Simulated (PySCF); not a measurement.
**Si2H4ClO2F (SMILES O[SiH](F)O[SiH2]Cl): levels of theory compared**

Aim: a comparison of 6 runs (HF/STO-3G, HF/3-21G, B2PLYP/def2-SVP, CAM-B3LYP/def2-SVP, M06-2X/def2-SVP, wB97X/def2-SVP) of Si2H4ClO2F. The job is set up through a Python script.

Program for the calculation: PySCF 2.14.0.

1 further run of the same task is left out (set aside as unsound or not needed).

## (1) The system as given

Si2H4ClO2F has 10 atoms, charge 0, and is taken as a singlet. SMILES: `O[SiH](F)O[SiH2]Cl`. The coordinates come from a PBE0-D4/def2-TZVP relaxation. This is one conformer, not always the lowest.

Bond lengths: O1–Si2 1.619 Å, Si2–F3 1.590 Å, Si2–O4 1.628 Å, O4–Si5 1.622 Å, Si5–Cl6 2.062 Å, O1–H7 0.960 Å, Si2–H8 1.464 Å, Si5–H9 1.476 Å, Si5–H10 1.475 Å. Some angles: O1–Si2–F3 110.6°, O1–Si2–O4 112.2°, F3–Si2–O4 106.6°, Si2–O4–Si5 145.5°, O4–Si5–Cl6 109.2°, O1–Si2–H8 108.5°, F3–Si2–H8 108.8°, O4–Si2–H8 110.0°, Si2–O1–H7 119.3°, O4–Si5–H9 110.5°.

## (2) The energy at HF/STO-3G (run 1)

The input, calc.py:

```python
from pyscf import gto

mol = gto.Mole()
mol.atom = [
    ('O', (-0.751900, 0.159000, 1.981700)),
    ('Si', (-0.843700, -0.912500, 0.771900)),
    ('F', (-2.239100, -0.790900, 0.020500)),
    ('O', (0.311300, -0.673000, -0.350200)),
    ('Si', (1.093400, 0.427700, -1.248800)),
    ('Cl', (0.750000, 2.305400, -0.468800)),
    ('H', (-0.635800, 1.089300, 1.776600)),
    ('H', (-0.725500, -2.259200, 1.334400)),
    ('H', (0.578600, 0.427100, -2.632100)),
    ('H', (2.545700, 0.175800, -1.182300)),
]
mol.basis = 'sto-3g'
mol.verbose = 3
mol.spin = 0
mol.charge = 0
mol.max_memory = 1860
mol.build()

mf = mol.RHF()
mf.conv_tol = 1e-10
mf.kernel()
if not mf.converged:
    mf = mf.newton().run(mf.mo_coeff, mf.mo_occ)

e_final = mf.e_tot
print('E = %.10f Eh' % e_final)
```

Run with:

```
$ OMP_NUM_THREADS=1 python calc.py
```

Standard output:

```text
converged SCF energy = -1273.9932084093
E = -1273.9932084093 Eh
```

Wall time 1.3 s (1 thread of Intel Xeon at 2.70GHz, shared host); peak memory 0.12 GiB.

## (3) The energy at HF/3-21G (run 2)

The input, input.py:

```python
from pyscf import gto

mol = gto.M(
    atom='''
O     -1.420885     0.300466     3.744870
Si    -1.594362    -1.724375     1.458680
F     -4.231286    -1.494584     0.038739
O      0.588272    -1.271786    -0.661782
Si     2.066227     0.808236    -2.359890
Cl     1.417295     4.356575    -0.885904
H     -1.201488     2.058479     3.357287
H     -1.370996    -4.269269     2.521651
H      1.093396     0.807102    -4.973948
H      4.810676     0.332214    -2.234223
''',
    unit='bohr',
    basis='3-21g',
    max_memory=1860,
    charge=0,
    verbose=3,
)

mf = mol.RHF()
mf.conv_tol = 1e-10
mf.kernel()
if not mf.converged:
    mf = mf.newton().run(mf.mo_coeff, mf.mo_occ)

e_final = mf.e_tot
print(f'total energy: {e_final:.8f} hartree')
```

Run with:

```
$ OMP_NUM_THREADS=1 python input.py
```

Standard output:

```text
converged SCF energy = -1282.47922713549
total energy: -1282.47922714 hartree
```

Run time: 1.6 s. Hardware: 1 thread of Intel Xeon at 2.70GHz, shared host; peak memory 0.15 GiB.

Runs 3 to 4 aren't shown in full; the table further down has their settings and results.

## (4) A single-point energy at M06-2X/def2-SVP (run 5)

The input, calc.py:

```python
from pyscf import gto, dft

mol = gto.M(
    atom=[
    ('O', (-0.751900, 0.159000, 1.981700)),
    ('Si', (-0.843700, -0.912500, 0.771900)),
    ('F', (-2.239100, -0.790900, 0.020500)),
    ('O', (0.311300, -0.673000, -0.350200)),
    ('Si', (1.093400, 0.427700, -1.248800)),
    ('Cl', (0.750000, 2.305400, -0.468800)),
    ('H', (-0.635800, 1.089300, 1.776600)),
    ('H', (-0.725500, -2.259200, 1.334400)),
    ('H', (0.578600, 0.427100, -2.632100)),
    ('H', (2.545700, 0.175800, -1.182300)),
],
    basis='def2-svp',
    max_memory=1860,
    verbose=4,
)

ks = dft.RKS(mol)
ks.xc = 'm06-2x'
ks.grids.level = 5
ks.conv_tol = 1e-10
ks.kernel()
if not ks.converged:
    ks = ks.newton().run(ks.mo_coeff, ks.mo_occ)

energy = ks.e_tot
print(f'total energy: {energy:.8f} hartree')
```

Run with:

```
$ OMP_NUM_THREADS=1 python calc.py
```

Standard output:

```text
PySCF version 2.14.0

[... 81 lines left out ...]
converged SCF energy = -1291.47822330104
total energy: -1291.47822330 hartree
```

It took 92 s on 1 thread of Intel Xeon at 2.70GHz, shared host; peak memory 0.67 GiB.

## (5) A single-point energy at wB97X/def2-SVP (run 6)

The input, geometry.xyz:

```xyz
10
ClFH4O2Si2
O     -0.751900     0.159000     1.981700
Si    -0.843700    -0.912500     0.771900
F     -2.239100    -0.790900     0.020500
O      0.311300    -0.673000    -0.350200
Si     1.093400     0.427700    -1.248800
Cl     0.750000     2.305400    -0.468800
H     -0.635800     1.089300     1.776600
H     -0.725500    -2.259200     1.334400
H      0.578600     0.427100    -2.632100
H      2.545700     0.175800    -1.182300
```

The input, run.py:

```python
from pyscf import gto, dft

mol = gto.Mole()
mol.atom = 'geometry.xyz'
mol.max_memory = 1860
mol.basis = 'def2-svp'
mol.charge = 0
mol.spin = 0
mol.verbose = 3
mol.build()

mf = dft.RKS(mol)
mf.xc = 'wb97x'
mf.grids.level = 5
mf.conv_tol = 1e-10
mf.kernel()
if not mf.converged:
    mf = mf.newton().run(mf.mo_coeff, mf.mo_occ)

e_final = mf.e_tot
print('E(%s) = %.9f' % ('WB97X', e_final))
```

Run with:

```
$ OMP_NUM_THREADS=1 python run.py
```

Standard output:

```text
converged SCF energy = -1291.53711200925
E(WB97X) = -1291.537112009
```

It took 48 s on 1 thread of Intel Xeon at 2.70GHz, shared host; peak memory 0.66 GiB.

## (6) The series

```
run               level  frozen core orbitals  integration grid   energy (Eh)  dipole moment (D)  HOMO energy (eV)  LUMO energy (eV)  wall time
  1           HF/STO-3G                     –                 –  -1273.993208               2.49             -9.69              9.59      1.3 s
  2            HF/3-21G                     –                 –  -1282.479227               2.48            -12.74              3.67      1.6 s
  3     B2PLYP/def2-SVP                    18                 5  -1291.006208               1.70            -10.33              2.02       34 s
  4  CAM-B3LYP/def2-SVP                     –                 5  -1291.562935               1.60            -10.40              1.82       63 s
  5     M06-2X/def2-SVP                     –                 5  -1291.478223               1.65            -10.40              1.56       92 s
  6      wB97X/def2-SVP                     –                 5  -1291.537112               1.61            -11.48              2.85       48 s
```

## (7) Outcome

| quantity | value |
| --- | --- |
| run 6: total energy | -1291.53711 Eh |
| run 6: dipole moment | 1.61 D |
| run 6: HOMO energy | -11.48 eV |
| run 6: LUMO energy | 2.85 eV |
| run 6: HOMO–LUMO gap | 14.33 eV |

**Reading.** The dipole moment (its size) runs from 1.60 D (CAM-B3LYP/def2-SVP) to 2.49 D (HF/STO-3G). The two ends differ in method and basis. The HOMO–LUMO gap runs from 11.96 eV (M06-2X/def2-SVP) to 19.28 eV (HF/STO-3G). Totals of different functionals can't be ranked against each other. In run 1 the basis is minimal, so the values are rough. All runs together took 4 min, the longest 92 s.
